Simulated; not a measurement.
# Cs2B2C (element-swapped structure): how the settings move a single-point run

How sensitive is a single-point run of Cs2B2C (element-swapped structure) to its settings? A reference run comes first, then four runs with altered input.

Method: reference: DFT PBE, plane waves, PAW, scalar-relativistic, no spin polarisation.

**1. The system as given**

Symmetry: P-4m2, No. 115, tetragonal system. The conventional cell has a = 5.652 Å, b = 5.652 Å, c = 9.702 Å, α = 90.00°, β = 90.00°, γ = 90.00°. Around C (site symmetry 2mm) lie 2 B at 2.13 Å. Around B (site symmetry m) lie 1 C at 2.13 Å and 4 B at 2.28 to 2.91 Å and 1 Cs at 2.88 Å. Around Cs (site symmetry -4m2) lie 4 C at 3.93 Å and 8 Cs at 3.98 to 4.00 Å. Cs (site symmetry 2mm) is surrounded by 2 B at 2.88 Å.

Structure file:

```cif
data_structure
_symmetry_space_group_name_H-M 'P 1'
_symmetry_Int_Tables_number 1
_cell_length_a 5.6516
_cell_length_b 5.6516
_cell_length_c 9.7024
_cell_angle_alpha 90.000
_cell_angle_beta 90.000
_cell_angle_gamma 90.000
_cell_volume 309.89
loop_
_atom_site_label
_atom_site_type_symbol
_atom_site_fract_x
_atom_site_fract_y
_atom_site_fract_z
_atom_site_occupancy
C1 C 0.00000 0.50000 0.21840 1
C2 C 0.50000 0.00000 0.78160 1
B1 B 0.24240 0.50000 0.05010 1
B2 B 0.50000 0.75760 0.94990 1
B3 B 0.75760 0.50000 0.05010 1
B4 B 0.50000 0.24240 0.94990 1
Cs1 Cs 0.00000 0.00000 0.50000 1
Cs2 Cs 0.50000 0.50000 0.50000 1
Cs3 Cs 0.50000 0.00000 0.21130 1
Cs4 Cs 0.00000 0.50000 0.78870 1
```

**2. Baseline**

File input.yaml:

```yaml
crystal:
  lattice:
    - [5.65155, 0.0, 0.0]
    - [0.0, 5.65155, 0.0]
    - [0.0, 0.0, 9.702358]
  atoms:
    - { symbol: C, position: [0.0, 0.5, 0.2184] }
    - { symbol: C, position: [0.5, 0.0, 0.7816] }
    - { symbol: B, position: [0.2424, 0.5, 0.0501] }
    - { symbol: B, position: [0.5, 0.7576, 0.9499] }
    - { symbol: B, position: [0.7576, 0.5, 0.0501] }
    - { symbol: B, position: [0.5, 0.2424, 0.9499] }
    - { symbol: Cs, position: [0.0, 0.0, 0.5] }
    - { symbol: Cs, position: [0.5, 0.5, 0.5] }
    - { symbol: Cs, position: [0.5, 0.0, 0.2113] }
    - { symbol: Cs, position: [0.0, 0.5, 0.7887] }
  symmetry: { tolerance: 0.0003 }
kpoints:
  mp_grid: { grid: [3, 3, 2], shift: [0, 0, 0] }
magnetization:
  spin_polarized: false
scf:
  occupations: { method: fermi_dirac, width: 0.0594 }
hamiltonian:
  pseudopotentials: { kind: paw }
  xc: pbe
basis:
  ecutwfc: 420
output:
  forces: true
  stress: true
  eigenvalues: true
```

On the command line:

```sh
dft run input.yaml --threads 1 --pin off --max-ram 2560MiB --backend cpu --events-out ev --progress --plain --runs-dir out
```

Standard output, cut to the lines that bear on the results:

```text
Warning: RAYON_NUM_THREADS=1 ignored (pool sized by the plan → 1); use --threads N
[...]
Pseudopotentials: kind: paw
Pseudopotential: C, paw, valence charge 4, recommended cutoff 420 eV (normal), C.paw
Pseudopotential: B, paw, valence charge 3, recommended cutoff 420 eV (normal), B.paw
Pseudopotential: Cs, paw, valence charge 9, recommended cutoff 420 eV (normal), Cs.paw
Functional definition: PBE
[...]
Crystal: 10 atoms, lattice volume = 309.893 Å³
Basis set: ecut = 420 eV, 6037 PW (Γ), exchange–correlation on 80×80×144 points (8 copies of the dense FFT grid, shifted against one another)
Bands: 38, of which v1, the nominal top of the filled ones, is band 28 counted from 1 (27 counted from 0)
Symmetry: 8 space group operations
Space group: P-4m2 (ITA 115), of the structure as read, at distance tolerance 2.0e-3 Å
k-points: 6 of 18
[...]
SCF iter   1: F=—  HF=-23790.819490 eV  |F-HF|=—  |Δ(HF+E_count)|=         —  Δρ=4.53e-3  dr2=4.37e-1  ethr=1.77e-3  ⟨swp⟩=12.7  Hψ=1614  notcnv=0  defer=1
[...]
SCF iter   8: F=-23790.786406 eV  HF=-23790.786406 eV  |F-HF|=1.12e-8  |Δ(HF+E_count)|=   5.06e-9  Δρ=2.42e-6  dr2=4.41e-8  ethr=1.79e-10  ⟨swp⟩=10.2  Hψ=1082  notcnv=0
[...]
SCF converged after 8 iterations
Free energy (F): -23790.786406 eV
[...]
E sigma→0 (E₀):  -23790.741654 eV
Entropy (-TS):   -0.089504 eV (-8.950 meV/atom)
Fermi energy:    4.986035 eV
[...]
--- Forces (eV/Å), atoms counted from 1 ---
  atom   1  C     -0.00000000     0.00000000    -4.36531610
  atom   2  C      0.00000000     0.00000000     4.36531610
  atom   3  B      0.57482688     0.00000000     1.24274000
  atom   4  B      0.00000000    -0.57482688    -1.24274000
  atom   5  B     -0.57482688     0.00000000     1.24274000
  atom   6  B      0.00000000     0.57482688    -1.24274000
  atom   7  Cs     0.00000000     0.00000000     0.00000000
  atom   8  Cs     0.00000000     0.00000000     0.00000000
[...]
--- Stress (GPa, compression-positive) ---
       -7.502019       0.000000      -0.000000
        0.000000      -7.502019       0.000000
       -0.000000       0.000000     -10.151422
  P = ⅓ Tr σ = -8.3852 GPa (-83.852 kbar)
--- Band table (eV; the first three rows and the last of 6) ---
[...]
```

Wall time 8.8 s (1 thread of Arm Neoverse V1, shared host); peak memory 0.42 GiB.

**3. Changed: lower_state_search standard**

input.yaml: that of step 2 with these lines changed.

```diff
@@ -23,2 +23,3 @@
   occupations: { method: fermi_dirac, width: 0.0594 }
+  lower_state_search: standard
 hamiltonian:
```

On the command line:

```sh
dft run input.yaml --threads 1 --pin off --max-ram 2560MiB --backend cpu --events-out ev --progress --plain --runs-dir out
```

Standard output, cut to the lines that bear on the results:

```text
Warning: RAYON_NUM_THREADS=1 ignored (pool sized by the plan → 1); use --threads N
[...]
Pseudopotentials: kind: paw
Pseudopotential: C, paw, valence charge 4, recommended cutoff 420 eV (normal), C.paw
Pseudopotential: B, paw, valence charge 3, recommended cutoff 420 eV (normal), B.paw
Pseudopotential: Cs, paw, valence charge 9, recommended cutoff 420 eV (normal), Cs.paw
Functional definition: PBE
[...]
Crystal: 10 atoms, lattice volume = 309.893 Å³
Basis set: ecut = 420 eV, 6037 PW (Γ), exchange–correlation on 80×80×144 points (8 copies of the dense FFT grid, shifted against one another)
Bands: 38, of which v1, the nominal top of the filled ones, is band 28 counted from 1 (27 counted from 0)
Symmetry: 8 space group operations
Space group: P-4m2 (ITA 115), of the structure as read, at distance tolerance 2.0e-3 Å
k-points: 6 of 18
[...]
SCF converged after 8 iterations
Free energy (F): -23790.786406 eV
[...]
E sigma→0 (E₀):  -23790.741654 eV
Entropy (-TS):   -0.089504 eV (-8.950 meV/atom)
Fermi energy:    4.986035 eV
[...]
--- Forces (eV/Å), atoms counted from 1 ---
  atom   1  C     -0.00000000     0.00000000    -4.36531610
  atom   2  C      0.00000000     0.00000000     4.36531610
  atom   3  B      0.57482688     0.00000000     1.24274000
  atom   4  B      0.00000000    -0.57482688    -1.24274000
  atom   5  B     -0.57482688     0.00000000     1.24274000
  atom   6  B      0.00000000     0.57482688    -1.24274000
  atom   7  Cs     0.00000000     0.00000000     0.00000000
  atom   8  Cs     0.00000000     0.00000000     0.00000000
[...]
--- Stress (GPa, compression-positive) ---
       -7.502019       0.000000      -0.000000
        0.000000      -7.502019       0.000000
       -0.000000       0.000000     -10.151422
  P = ⅓ Tr σ = -8.3852 GPa (-83.852 kbar)
--- Band table (eV; the first three rows and the last of 6) ---
[...]
```

It took 9.1 s on 1 thread of Arm Neoverse V1, shared host; peak memory 0.43 GiB.

The changed input (search for lower states) leaves the energy the same to the digits printed.

**4. Changing settings: symmetry.detect false, spin_polarized true, tolerance left out**

input.yaml: that of step 2 with these lines changed.

```diff
@@ -16,3 +16,3 @@
     - { symbol: Cs, position: [0.0, 0.5, 0.7887] }
-  symmetry: { tolerance: 0.0003 }
+  symmetry: { detect: false }
 kpoints:
@@ -20,3 +20,3 @@
 magnetization:
-  spin_polarized: false
+  spin_polarized: true
 scf:
```

On the command line:

```sh
dft run input.yaml --threads 1 --pin off --max-ram 2560MiB --backend cpu --events-out ev --progress --plain --runs-dir out
```

Standard output, cut to the lines that bear on the results:

```text
Warning: RAYON_NUM_THREADS=1 ignored (pool sized by the plan → 1); use --threads N
[...]
Pseudopotentials: kind: paw
Pseudopotential: C, paw, valence charge 4, recommended cutoff 420 eV (normal), C.paw
Pseudopotential: B, paw, valence charge 3, recommended cutoff 420 eV (normal), B.paw
Pseudopotential: Cs, paw, valence charge 9, recommended cutoff 420 eV (normal), Cs.paw
Functional definition: PBE
[...]
Crystal: 10 atoms, lattice volume = 309.893 Å³
Basis set: ecut = 420 eV, 6037 PW (Γ), exchange–correlation on 80×80×144 points (8 copies of the dense FFT grid, shifted against one another)
Bands: 38, of which v1, the nominal top of the filled ones, is band 28 counted from 1 (27 counted from 0)
Symmetry: 1 space group operations
k-points: 10 of 18 (time reversal used)
[...]
Spin contamination: 0.0061 ħ² per cell (⟨S²⟩ above its minimum at these occupations)
[...]
Free energy (F): -23790.789596 eV
[...]
E sigma→0 (E₀):  -23790.756209 eV
Entropy (-TS):   -0.066774 eV (-6.677 meV/atom)
Fermi energy:    4.982526 eV
[...]
--- Forces (eV/Å), atoms counted from 1 ---
  atom   1  C     -0.00000002    -0.00000004    -4.35391492
  atom   2  C      0.00000000     0.00000107     4.35391634
  atom   3  B      0.56219634    -0.00000098     1.22163391
  atom   4  B     -0.00000000    -0.56219509    -1.22163591
  atom   5  B     -0.56219633    -0.00000102     1.22163389
  atom   6  B      0.00000003     0.56219492    -1.22163593
  atom   7  Cs    -0.00000000     0.00000006     0.00000264
  atom   8  Cs     0.00000001    -0.00000005     0.00000203
[...]
--- Stress (GPa, compression-positive) ---
       -7.468759      -0.000000       0.000000
       -0.000000      -7.468759       0.000002
        0.000000       0.000002     -10.204202
  P = ⅓ Tr σ = -8.3806 GPa (-83.806 kbar)
--- Band table (eV; the first three rows and the last of 20) ---
[...]
```

It took 57 s on 1 thread of Arm Neoverse V1, shared host; peak memory 0.56 GiB.

Changing the use of symmetry and spin polarisation moves the energy by -0.3 meV/atom, and the absolute moment goes from 0.00 to 0.70 μB. The runs ended in different states; this one is the lower. Cost: 24 SCF cycles against 8, 57 s against 8.8 s.

**5. Variant: eigensolver.kind davidson, xc pbesol, basis.precision f64**

input.yaml: that of step 2 with these lines changed.

```diff
@@ -23,7 +23,9 @@
   occupations: { method: fermi_dirac, width: 0.0594 }
+  eigensolver: { kind: davidson }
 hamiltonian:
   pseudopotentials: { kind: paw }
-  xc: pbe
+  xc: pbesol
 basis:
   ecutwfc: 420
+  precision: f64
 output:
```

On the command line:

```sh
dft run input.yaml --threads 1 --pin off --max-ram 2560MiB --backend cpu --events-out ev --progress --plain --runs-dir out
```

Standard output, cut to the lines that bear on the results:

```text
Warning: RAYON_NUM_THREADS=1 ignored (pool sized by the plan → 1); use --threads N
[...]
Pseudopotentials: kind: paw
Pseudopotential: C, paw, valence charge 4, recommended cutoff 420 eV (normal), C.paw
Pseudopotential: B, paw, valence charge 3, recommended cutoff 420 eV (normal), B.paw
Pseudopotential: Cs, paw, valence charge 9, recommended cutoff 420 eV (normal), Cs.paw
Functional definition: PBEsol
[...]
Crystal: 10 atoms, lattice volume = 309.893 Å³
Basis set: ecut = 420 eV, 6037 PW (Γ), exchange–correlation on 80×80×144 points (8 copies of the dense FFT grid, shifted against one another)
Bands: 38, of which v1, the nominal top of the filled ones, is band 28 counted from 1 (27 counted from 0)
Symmetry: 8 space group operations
Space group: P-4m2 (ITA 115), of the structure as read, at distance tolerance 2.0e-3 Å
k-points: 6 of 18
[...]
SCF converged after 10 iterations
Free energy (F): -23429.009184 eV
[...]
E sigma→0 (E₀):  -23428.963293 eV
Entropy (-TS):   -0.091780 eV (-9.178 meV/atom)
Fermi energy:    4.839529 eV
[...]
--- Forces (eV/Å), atoms counted from 1 ---
  atom   1  C     -0.00000000     0.00000000    -4.45834417
  atom   2  C     -0.00000000     0.00000000     4.45834417
  atom   3  B      0.54801977     0.00000000     1.24869924
  atom   4  B      0.00000000    -0.54801977    -1.24869924
  atom   5  B     -0.54801977     0.00000000     1.24869924
  atom   6  B      0.00000000     0.54801977    -1.24869924
  atom   7  Cs     0.00000000     0.00000000     0.00000000
  atom   8  Cs    -0.00000000     0.00000000     0.00000000
[...]
--- Stress (GPa, compression-positive) ---
       -8.648159       0.000000      -0.000000
        0.000000      -8.648159       0.000000
        0.000000       0.000000     -11.448946
  P = ⅓ Tr σ = -9.5818 GPa (-95.818 kbar)
--- Band table (eV; the first three rows and the last of 6) ---
[...]
```

Run time: 18 s. Hardware: 1 thread of Arm Neoverse V1, shared host; peak memory 0.43 GiB.

Total energies don't compare across a change of functional; the pressure goes from -8.4 to -9.6 GPa and the largest force goes from 4.37 to 4.46 eV/Å. At this fixed cell a lower pressure means that this functional prefers a smaller volume than the reference. Cost: 10 SCF cycles against 8, 18 s against 8.8 s.

**6. The same system, input altered**

input.yaml: that of step 2 with these lines changed.

```diff
@@ -23,2 +23,3 @@
   occupations: { method: fermi_dirac, width: 0.0594 }
+  max_iter: 75
 hamiltonian:
@@ -27,3 +28,3 @@
 basis:
-  ecutwfc: 420
+  ecutwfc: "80 eV"
 output:
```

On the command line:

```sh
dft run input.yaml --threads 1 --pin off --max-ram 2560MiB --backend cpu --events-out ev --progress --plain --runs-dir out
```

Standard output, cut to the lines that bear on the results:

```text
Warning: basis.ecutwfc = 80 eV is below the records' recommended 420 eV, and the density's cutoff is lower with it unless basis.ecutrho_ratio is high enough to keep the records' density cutoff: compare with a run at a higher cutoff
Warning: RAYON_NUM_THREADS=1 ignored (pool sized by the plan → 1); use --threads N
[...]
Pseudopotentials: kind: paw
Pseudopotential: C, paw, valence charge 4, recommended cutoff 420 eV (normal), C.paw
Pseudopotential: B, paw, valence charge 3, recommended cutoff 420 eV (normal), B.paw
Pseudopotential: Cs, paw, valence charge 9, recommended cutoff 420 eV (normal), Cs.paw
Functional definition: PBE
[...]
Crystal: 10 atoms, lattice volume = 309.893 Å³
Basis set: ecut = 80 eV, 479 PW (Γ), exchange–correlation on 36×36×60 points (8 copies of the dense FFT grid, shifted against one another)
Bands: 38, of which v1, the nominal top of the filled ones, is band 28 counted from 1 (27 counted from 0)
Symmetry: 8 space group operations
[...]
SCF iter  11: F=-23736.346944 eV  HF=-23736.346944 eV  |F-HF|=1.99e-8  |Δ(HF+E_count)|=   2.26e-8  Δρ=1.74e-6  dr2=3.01e-8  ethr=1.79e-10  ⟨swp⟩=8.0  Hψ=752  notcnv=0
[...]
SCF converged after 11 iterations
Free energy (F): -23736.346944 eV
[...]
E sigma→0 (E₀):  -23736.295495 eV
Entropy (-TS):   -0.102898 eV (-10.290 meV/atom)
Fermi energy:    5.812403 eV
[...]
--- Forces (eV/Å), atoms counted from 1 ---
  atom   1  C      0.00000000     0.00000000    -1.60510069
  atom   2  C      0.00000000     0.00000000     1.60510069
  atom   3  B      0.23663791     0.00000000     1.24892959
  atom   4  B      0.00000000    -0.23663791    -1.24892959
  atom   5  B     -0.23663791     0.00000000     1.24892959
  atom   6  B      0.00000000     0.23663791    -1.24892959
  atom   7  Cs     0.00000000     0.00000000     0.00000000
  atom   8  Cs     0.00000000     0.00000000     0.00000000
[...]
--- Stress (GPa, compression-positive) ---
       -1.578662       0.000000      -0.000000
        0.000000      -1.578662       0.000000
       -0.000000       0.000000      -2.119515
  P = ⅓ Tr σ = -1.7589 GPa (-17.589 kbar)
--- Band table (eV; the first three rows and the last of 6) ---
[...]
```

Wall time 1.7 s (1 thread of Arm Neoverse V1, shared host); peak memory 0.26 GiB.

**7. Checking the result**

The run converged and reported no error, with warnings (cutoff below recommended). Its log warns: «basis.ecutwfc = 80 eV is below the records' recommended 420 eV ...»

In the input, basis.ecutwfc is 80 eV. The cutoff lies far under what these potentials need. The potentials' recommended cutoff is 420 eV.

To undo it: set basis.ecutwfc to 420.

Changing the cutoff moves the energy by +5.44 eV/atom, and the pressure goes from -8.4 to -1.8 GPa and the largest force goes from 4.37 to 1.61 eV/Å. The lower cutoff gives the higher energy: the smaller basis describes the state less well. The log warns that the cutoff is under what these potentials recommend, so the shift is basis error. Cost: 11 SCF cycles against 8, 1.7 s against 8.8 s.

**8. Comparison**

```tsv
run	ending	energy change	pressure (GPa)	gap (eV)	abs. moment (μB)	force (eV/Å)	cycles	time
reference	converged	0	-8.4	0.00	0.00	4.37	8	8.8 s
1: lower_state_search standard	converged	0.0 meV/atom	-8.4	0.00	0.00	4.37	8	9.1 s
2: symmetry.detect false, spin_polarized true, tolerance left out	converged	-0.3 meV/atom	-8.4	-	0.70	4.35	24	57 s
3: eigensolver.kind davidson, xc pbesol, basis.precision f64	converged	not comparable	-9.6	0.00	0.00	4.46	10	18 s
4: ecutwfc 80 eV	converged	+5.44 eV/atom	-1.8	0.00	0.00	1.61	11	1.7 s
```

Residual by cycle in the longest SCF loop of each run; runs are numbered as in the table. The quantity is the density residual dr2, in eV.

```tsv
cycle	reference	run 1	run 2	run 3	run 4
1	0.437	0.437	21.6	1.2	34.4
3	0.0233	0.0233	1.05	0.0302	0.171
5	2.0e-5	2.0e-5	0.405	1.2e-4	0.00349
7	3.2e-7	3.2e-7	0.101	3.7e-6	4.8e-5
9	-	-	0.018	1.4e-7	1.8e-6
11	-	-	0.00547	-	3.0e-8
14	-	-	1.7e-4	-	-
16	-	-	4.3e-6	-	-
18	-	-	5.7e-7	-	-
20	-	-	1.0e-7	-	-
22	-	-	6.4e-9	-	-
24	-	-	1.3e-10	-	-
```

Of the converged runs whose energies compare with the reference's, «ecutwfc 80 eV» moves the energy most (+5.44 eV/atom) and «lower_state_search standard» least (0.0 meV/atom). Run 4 ran under the cutoff that the potentials recommend, as the log warns, so basis error is mixed into its values. Of the variants the dearest is «symmetry.detect false, spin_polarized true, tolerance left out» (57 s), the cheapest «ecutwfc 80 eV» (1.7 s), on a shared host.

The reference has limits of its own: its mesh is coarse for a cell with so small a gap or none; the cell is far from equilibrium (-8 GPa, forces up to 4.4 eV/Å), so its values aren't those of the relaxed material; the structure is made up and not relaxed.
